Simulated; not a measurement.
# CH4NNaO: two torsions

A grid of calculations on CH4NNaO, SMILES OC[NH][Na], to see where the energy is lowest and how it rises around there.

Program: an electronic-structure code. Level of theory: RKS PBE0-D4/def2-SVP. These are calculated values, not measurements.

### 1 The starting structure

8 atoms, charge 0, spin multiplicity 1.

Atoms are counted from 1 here; the program's logs count them from 0.

Bond lengths: O1–C2 1.441 Å, O1–H5 0.980 Å, C2–N3 1.422 Å, C2–H6 1.124 Å, C2–H7 1.129 Å, N3–Na4 2.113 Å, N3–H8 1.032 Å. Angles: C2–O1–H5 101.4°, O1–C2–N3 113.3°, O1–C2–H6 103.3°, O1–C2–H7 110.0°, N3–C2–H6 115.8°, N3–C2–H7 108.5°, H6–C2–H7 105.6°, C2–N3–Na4 126.2°, C2–N3–H8 108.1°, Na4–N3–H8 123.9°.

Geometry (Å):

```mol
CH4NNaO
  3D, bonds by distance, orders not assigned

  8  7  0  0  0  0  0  0  0  0999 V2000
    0.4670    1.0220   -1.1642 O   0  0
    0.1766    0.5513    0.1669 C   0  0
   -0.5389   -0.6780    0.1853 N   0  0
   -0.0219   -2.4068    1.2846 Na  0  0
    0.5987    0.1780   -1.6446 H   0  0
   -0.3436    1.4271    0.6422 H   0  0
    1.1365    0.4162    0.7461 H   0  0
   -1.4743   -0.5098   -0.2164 H   0  0
  1  2  8  0
  1  5  8  0
  2  3  8  0
  2  6  8  0
  2  7  8  0
  3  4  8  0
  3  8  8  0
M  END
```

This geometry comes from a loose relaxation at PBE in a small basis, which is not shown.

### 2 The minimum at this level

input.yaml reads:

```yaml
crystal:
  periodic: [false, false, false]
  atoms:
    - { symbol: O, position_ang: [0.466983, 1.022014, -1.164199] }
    - { symbol: C, position_ang: [0.176599, 0.551257, 0.166932] }
    - { symbol: "N", position_ang: [-0.538907, -0.677961, 0.185252] }
    - { symbol: Na, position_ang: [-0.021924, -2.406753, 1.284616] }
    - { symbol: H, position_ang: [0.598727, 0.177957, -1.644615] }
    - { symbol: H, position_ang: [-0.343636, 1.427078, 0.642225] }
    - { symbol: H, position_ang: [1.136456, 0.41617, 0.746145] }
    - { symbol: H, position_ang: [-1.474309, -0.509762, -0.216357] }
basis:
  gaussian: { orbitals: def2-SVP }
hamiltonian:
  xc: pbe0
  dispersion: d4
output:
  forces: true
relax:
  f_tol: 0.003
  max_steps: 120
```

On the command line:

```console
$ dft run input.yaml --threads 1 --pin off --max-ram 2560MiB --backend cpu --events-out ev --progress --plain --runs-dir out
```

The program printed, cut to the lines that bear on the results:

```text
Warning: RAYON_NUM_THREADS=1 ignored (pool sized by the plan → 1); use --threads N
[...]
Functional definition: PBE0
[...]
830 factors; integrals over basis functions are off by at most 2.7e-4 eV
[...]
mean field -9041.67562894 eV, -332.2754506958 hartree, gradient 4.5e-5 eV, S^2 0.000000; 0 other end points of the search recorded, 0 dependent functions left out
[...]
reference -9041.67566283 eV, -332.2754519411 hartree; 18, 18 occupied and 59, 59 virtual orbitals, 830 factors
relax step   1: F+E_penalty+E_count = -9041.77191497 eV  Δ(F+E_penalty+E_count) = +0.000e0 eV  max|allowed force component| = 7.705e-1 eV/Å  Δτ_max = 0.0000 Å  (27 SCF iters, accepted)
[...]
relax step   3: F+E_penalty+E_count = -9041.79232331 eV  Δ(F+E_penalty+E_count) = -3.011e-3 eV  max|allowed force component| = 5.393e-2 eV/Å  Δτ_max = 0.0228 Å  (33 SCF iters, accepted)
[...]
relax step   5: F+E_penalty+E_count = -9041.79366803 eV  Δ(F+E_penalty+E_count) = -4.535e-4 eV  max|allowed force component| = 1.966e-2 eV/Å  Δτ_max = 0.0422 Å  (32 SCF iters, accepted)
[...]
relax step   7: F+E_penalty+E_count = -9041.79370094 eV  Δ(F+E_penalty+E_count) = -6.266e-6 eV  max|allowed force component| = 6.665e-3 eV/Å  Δτ_max = 0.0041 Å  (24 SCF iters, accepted)
[...]
relax step   8: F+E_penalty+E_count = -9041.79370633 eV  Δ(F+E_penalty+E_count) = -5.391e-6 eV  max|allowed force component| = 3.678e-3 eV/Å  Δτ_max = 0.0012 Å  (21 SCF iters, accepted)
[...]
relax step   9: F+E_penalty+E_count = -9041.79370675 eV  Δ(F+E_penalty+E_count) = -4.184e-7 eV  max|allowed force component| = 1.885e-3 eV/Å  Δτ_max = 0.0005 Å  (20 SCF iters, accepted)
830 factors; integrals over basis functions are off by at most 2.5e-4 eV
mean field -9041.69715775 eV, -332.2762418650 hartree, gradient 2.2e-5 eV, S^2 0.000000; 1 other end points of the search recorded, 0 dependent functions left out
[...]
reference -9041.69719151 eV, -332.2762431054 hartree; 18, 18 occupied and 59, 59 virtual orbitals, 830 factors
Total energy: -9041.79374050 eV, -332.2797912156 hartree
Atom 0 at     0.505680     0.969915    -1.153533 Å, force     0.000031     0.000181    -0.000886 eV/Å
Atom 1 at     0.171960     0.564131     0.172134 Å, force     0.001885    -0.000003     0.000933 eV/Å
Atom 2 at    -0.551459    -0.647613     0.230540 Å, force    -0.001364     0.000925    -0.000229 eV/Å
Atom 3 at     0.011714    -2.428145     1.183308 Å, force     0.000082    -0.000151     0.000137 eV/Å
Atom 4 at     0.576427     0.123525    -1.614533 Å, force    -0.000292     0.000384     0.000388 eV/Å
Atom 5 at    -0.354446     1.449183     0.598915 Å, force    -0.000128    -0.000638    -0.000323 eV/Å
Atom 6 at     1.109591     0.454875     0.771487 Å, force     0.000184     0.000303     0.000184 eV/Å
Atom 7 at    -1.469479    -0.485871    -0.188320 Å, force    -0.000398    -0.001001    -0.000204 eV/Å
Dipole moment:     0.120294    -1.651967     0.794247 e Å
```

Run time: 13 s. Hardware: 1 thread of AMD EPYC 9R45 (Zen 5), shared host; peak memory 0.17 GiB.

The steps of the relaxation:

```csv
step,energy from step 1 (eV),largest force component (eV/Å)
1,0.0000,0.7705
2,-0.0174,0.2835
3,-0.0204,0.0539
4,-0.0213,0.0213
5,-0.0218,0.0197
6,-0.0218,0.0081
7,-0.0218,0.0067
8,-0.0218,0.0037
9,-0.0218,0.0019
```

Bonds that changed most:

```csv
bond,before (Å),after (Å),change (Å)
N3–Na4,2.113,2.096,-0.016
O1–C2,1.441,1.426,-0.015
O1–H5,0.980,0.966,-0.014
C2–H7,1.129,1.118,-0.011
C2–N3,1.422,1.412,-0.010
N3–H8,1.032,1.022,-0.010
C2–H6,1.124,1.115,-0.009
```

### 3 The grid

First coordinate, dihedral O1–C2–N3–Na4: 18 values from −180 to 160 °, periodic. Second coordinate, dihedral H5–O1–C2–N3: 18 values from −180 to 160 °, periodic.

Nothing else is relaxed (all other coordinates rigid). Energies count from the relaxed molecule at the same level. Points are written as (first, second).

Of the runs on the grid, 3 are shown in the steps below; the others differ only in the two coordinates.

### 4 The run at (120°, −20°)

input.yaml reads:

```yaml
crystal:
  periodic: [false, false, false]
  atoms:
    - { symbol: O, position_ang: [0.50568, 0.969915, -1.153533] }
    - { symbol: C, position_ang: [0.17196, 0.564131, 0.172134] }
    - { symbol: "N", position_ang: [-0.361387, -0.741473, 0.249658] }
    - { symbol: Na, position_ang: [0.407549, -2.37546, 1.314575] }
    - { symbol: H, position_ang: [0.576427, 0.123525, -1.614533] }
    - { symbol: H, position_ang: [-0.503065, 1.372263, 0.537957] }
    - { symbol: H, position_ang: [1.084402, 0.620939, 0.815978] }
    - { symbol: H, position_ang: [-1.266654, -0.739633, -0.224529] }
basis:
  gaussian: { orbitals: def2-SVP }
hamiltonian:
  xc: pbe0
  dispersion: d4
output:
  forces: true
```

On the command line:

```console
$ dft run input.yaml --threads 1 --pin off --max-ram 2560MiB --backend cpu --events-out ev --progress --plain --runs-dir out
```

The program printed, cut to the lines that bear on the results:

```text
Warning: RAYON_NUM_THREADS=1 ignored (pool sized by the plan → 1); use --threads N
[...]
[... 1 set-up line as earlier in the session ...]
[...]
763 factors; integrals over basis functions are off by at most 1.2e-3 eV
[...]
mean field -9041.69071406 eV, -332.2760050637 hartree, gradient 2.9e-5 eV, S^2 0.000000; 0 other end points of the search recorded, 0 dependent functions left out
[...]
reference -9041.69074816 eV, -332.2760063169 hartree; 18, 18 occupied and 59, 59 virtual orbitals, 763 factors
Total energy: -9041.78727097 eV, -332.2795534647 hartree
Atom 0 at     0.505680     0.969915    -1.153533 Å, force    -0.016384    -0.029275    -0.076821 eV/Å
Atom 1 at     0.171960     0.564131     0.172134 Å, force     0.010053     0.032602     0.030978 eV/Å
Atom 2 at    -0.361387    -0.741473     0.249658 Å, force    -0.013482    -0.009423    -0.067273 eV/Å
Atom 3 at     0.407549    -2.375460     1.314575 Å, force     0.009396     0.003481    -0.005759 eV/Å
Atom 4 at     0.576427     0.123525    -1.614533 Å, force     0.068239    -0.009596     0.047062 eV/Å
Atom 5 at    -0.503065     1.372263     0.537957 Å, force    -0.020903    -0.001663     0.061976 eV/Å
Atom 6 at     1.084402     0.620939     0.815978 Å, force    -0.004629     0.002063    -0.025633 eV/Å
Atom 7 at    -1.266654    -0.739633    -0.224529 Å, force    -0.032289     0.011810     0.035469 eV/Å
Dipole moment:     0.284634    -1.593700     0.871792 e Å
```

Run time: 1.2 s. Hardware: 1 thread of AMD EPYC 9R45 (Zen 5), shared host; peak memory 0.15 GiB.

On the map this point reads 0.15 kcal/mol.

### 5 Grid point (−180°, −100°)

input.yaml reads:

```yaml
crystal:
  periodic: [false, false, false]
  atoms:
    - { symbol: O, position_ang: [0.50568, 0.969915, -1.153533] }
    - { symbol: C, position_ang: [0.17196, 0.564131, 0.172134] }
    - { symbol: "N", position_ang: [-1.204173, 0.674178, 0.470826] }
    - { symbol: Na, position_ang: [-2.162886, 0.200389, 2.27405] }
    - { symbol: H, position_ang: [0.576427, 0.123525, -1.614533] }
    - { symbol: H, position_ang: [0.845284, 1.175111, 0.817039] }
    - { symbol: H, position_ang: [0.491515, -0.496495, 0.324681] }
    - { symbol: H, position_ang: [-1.661238, 1.134092, -0.31907] }
basis:
  gaussian: { orbitals: def2-SVP }
hamiltonian:
  xc: pbe0
  dispersion: d4
output:
  forces: true
```

On the command line:

```console
$ dft run input.yaml --threads 1 --pin off --max-ram 2560MiB --backend cpu --events-out ev --progress --plain --runs-dir out
```

The program printed, cut to the lines that bear on the results:

```text
Warning: RAYON_NUM_THREADS=1 ignored (pool sized by the plan → 1); use --threads N
[...]
[... 1 set-up line as earlier in the session ...]
[...]
764 factors; integrals over basis functions are off by at most 1.2e-3 eV
[...]
mean field -9041.23197972 eV, -332.2591468876 hartree, gradient 5.3e-5 eV, S^2 0.000000; 0 other end points of the search recorded, 0 dependent functions left out
[...]
reference -9041.23201383 eV, -332.2591481411 hartree; 18, 18 occupied and 59, 59 virtual orbitals, 764 factors
Total energy: -9041.32741105 eV, -332.2626539241 hartree
Atom 0 at     0.505680     0.969915    -1.153533 Å, force     0.127190    -0.865954    -0.003468 eV/Å
Atom 1 at     0.171960     0.564131     0.172134 Å, force    -0.059973     0.156773    -0.029792 eV/Å
Atom 2 at    -1.204173     0.674178     0.470826 Å, force    -0.498114     0.012730     0.090593 eV/Å
Atom 3 at    -2.162886     0.200389     2.274050 Å, force    -0.052317     0.042079    -0.083681 eV/Å
Atom 4 at     0.576427     0.123525    -1.614533 Å, force    -0.096450     0.471348    -0.278824 eV/Å
Atom 5 at     0.845284     1.175111     0.817039 Å, force     0.017667     0.102451     0.183360 eV/Å
Atom 6 at     0.491515    -0.496495     0.324681 Å, force     0.417605     0.000616    -0.050078 eV/Å
Atom 7 at    -1.661238     1.134092    -0.319070 Å, force     0.144392     0.079957     0.171889 eV/Å
Dipole moment:    -0.820760    -0.589769     1.197844 e Å
```

Wall time 1.3 s (1 thread of AMD EPYC 9R45 (Zen 5), shared host); peak memory 0.15 GiB.

That is 10.8 kcal/mol from the zero.

### 6 Point (80°, −80°)

input.yaml reads:

```yaml
crystal:
  periodic: [false, false, false]
  atoms:
    - { symbol: O, position_ang: [0.50568, 0.969915, -1.153533] }
    - { symbol: C, position_ang: [0.17196, 0.564131, 0.172134] }
    - { symbol: "N", position_ang: [-1.193266, 0.24414, 0.341938] }
    - { symbol: Na, position_ang: [-2.162494, -1.540366, -0.178985] }
    - { symbol: H, position_ang: [0.576427, 0.123525, -1.614533] }
    - { symbol: H, position_ang: [0.54386, 1.399373, 0.809806] }
    - { symbol: H, position_ang: [0.789427, -0.325046, 0.452157] }
    - { symbol: H, position_ang: [-1.630022, 1.001709, 0.870803] }
basis:
  gaussian: { orbitals: def2-SVP }
hamiltonian:
  xc: pbe0
  dispersion: d4
output:
  forces: true
```

On the command line:

```console
$ dft run input.yaml --threads 1 --pin off --max-ram 2560MiB --backend cpu --events-out ev --progress --plain --runs-dir out
```

The program printed, cut to the lines that bear on the results:

```text
Warning: RAYON_NUM_THREADS=1 ignored (pool sized by the plan → 1); use --threads N
[...]
[... 1 set-up line as earlier in the session ...]
[...]
765 factors; integrals over basis functions are off by at most 1.2e-3 eV
[...]
mean field -9041.39785778 eV, -332.2652427940 hartree, gradient 3.4e-5 eV, S^2 0.000000; 0 other end points of the search recorded, 0 dependent functions left out
[...]
reference -9041.39789772 eV, -332.2652442616 hartree; 18, 18 occupied and 59, 59 virtual orbitals, 765 factors
Total energy: -9041.49518538 eV, -332.2688195173 hartree
Atom 0 at     0.505680     0.969915    -1.153533 Å, force     0.535853    -0.470461    -0.205557 eV/Å
Atom 1 at     0.171960     0.564131     0.172134 Å, force    -0.288433    -0.018998     0.271878 eV/Å
Atom 2 at    -1.193266     0.244140     0.341938 Å, force    -0.037732     0.127287     0.783533 eV/Å
Atom 3 at    -2.162494    -1.540366    -0.178985 Å, force    -0.073403     0.051875     0.016639 eV/Å
Atom 4 at     0.576427     0.123525    -1.614533 Å, force    -0.047624     0.401976    -0.246886 eV/Å
Atom 5 at     0.543860     1.399373     0.809806 Å, force    -0.249631    -0.133379    -0.002040 eV/Å
Atom 6 at     0.789427    -0.325046     0.452157 Å, force     0.333600     0.098511    -0.259302 eV/Å
Atom 7 at    -1.630022     1.001709     0.870803 Å, force    -0.172630    -0.056811    -0.358264 eV/Å
Dipole moment:    -0.877517    -1.444308    -0.099915 e Å
```

Wall time 1.3 s (1 thread of AMD EPYC 9R45 (Zen 5), shared host); peak memory 0.15 GiB.

That is 6.9 kcal/mol from the zero.

### 7 The map

324 points were computed. Energies in kcal/mol, from the relaxed molecule at the same level; the table lists every other line.

```csv
"dihedral H5–O1–C2–N3 (°) ↓, dihedral O1–C2–N3–Na4 (°) →",−180,−140,−100,−60,−20,20,60,100,140
140,11.8,10.8,6.9,5.6,4.5,6.8,8.7,5.7,6.4
100,11.2,9.3,6.6,7.0,5.1,5.2,7.1,5.3,6.6
60,10.4,6.1,3.8,7.3,6.8,3.5,3.6,3.1,6.3
20,12.3,6.6,1.9,5.7,9.5,7.0,3.6,1.5,5.5
−20,10.7,8.7,1.8,1.4,5.1,9.6,7.1,1.0,2.1
−60,8.5,8.2,2.9,1.3,1.6,6.3,8.3,3.0,2.2
−100,10.8,8.9,5.2,5.2,4.3,5.8,8.4,6.1,6.4
−140,12.3,9.3,5.7,6.8,6.3,5.9,7.5,6.7,8.3
−180,12.0,9.7,5.5,5.3,5.2,6.3,7.3,5.3,6.9
```

On the same grid, dipole moment (D):

```tsv
dihedral H5–O1–C2–N3 (°) ↓, dihedral O1–C2–N3–Na4 (°) →	−180	−140	−100	−60	−20	20	60	100	140
140	7.40	7.58	7.50	6.79	5.77	5.20	5.55	6.50	7.16
100	7.54	7.96	8.05	7.49	6.51	5.84	5.90	6.58	7.17
60	8.01	8.40	8.46	8.00	7.21	6.74	6.88	7.37	7.73
20	8.47	8.64	8.64	8.25	7.69	7.49	7.85	8.32	8.48
−20	8.47	8.26	8.17	7.88	7.55	7.64	8.20	8.74	8.80
−60	8.00	7.50	7.22	6.93	6.84	7.16	7.96	8.56	8.54
−100	7.53	6.94	6.45	5.97	5.94	6.47	7.45	8.18	8.15
−140	7.38	6.94	6.37	5.61	5.27	5.71	6.74	7.64	7.80
−180	7.35	7.21	6.85	6.02	5.21	5.15	5.97	6.99	7.44
```

Energy (kcal/mol) at eleven even steps along the easiest path on the interpolated surface, from its minimum near (120°, −20°): 0.0, 0.2, 1.0, 1.8, 2.6, 3.4, 4.2, 5.0, 5.3, 5.1, 4.9.

### 8 What came out

| quantity | value |
| --- | --- |
| lowest point | (120°, −20°), 0.15 kcal/mol |
| highest computed point | (−160°, 140°), 12.3 kcal/mol above the lowest |
| dipole moment (D) | 5.07 at (0°, −180°) to 8.83 at (120°, −20°); 8.83 at the lowest point |
| time for the whole task | 7.3 min on 1 thread, shared host |

In words: The lowest computed point is at (120°, −20°), 0.15 kcal/mol from the relaxed molecule at the same level. There are further wells near (−60°, −40°) (0.46 kcal/mol above the lowest at that grid point); (120°, 160°) (4.8 kcal/mol above the lowest at that grid point). The highest computed point, (−160°, 140°), lies 12.3 kcal/mol above the lowest. On the interpolated surface the easiest way out of the lowest well to the well at (120°, 160°) passes a barrier of about 5.3 kcal/mol. Round the minimum the valley is somewhat tilted: raising dihedral O1–C2–N3–Na4 shifts the best value of dihedral H5–O1–C2–N3 downwards (coupling k₁₂/√(k₁₁k₂₂) about 0.4).
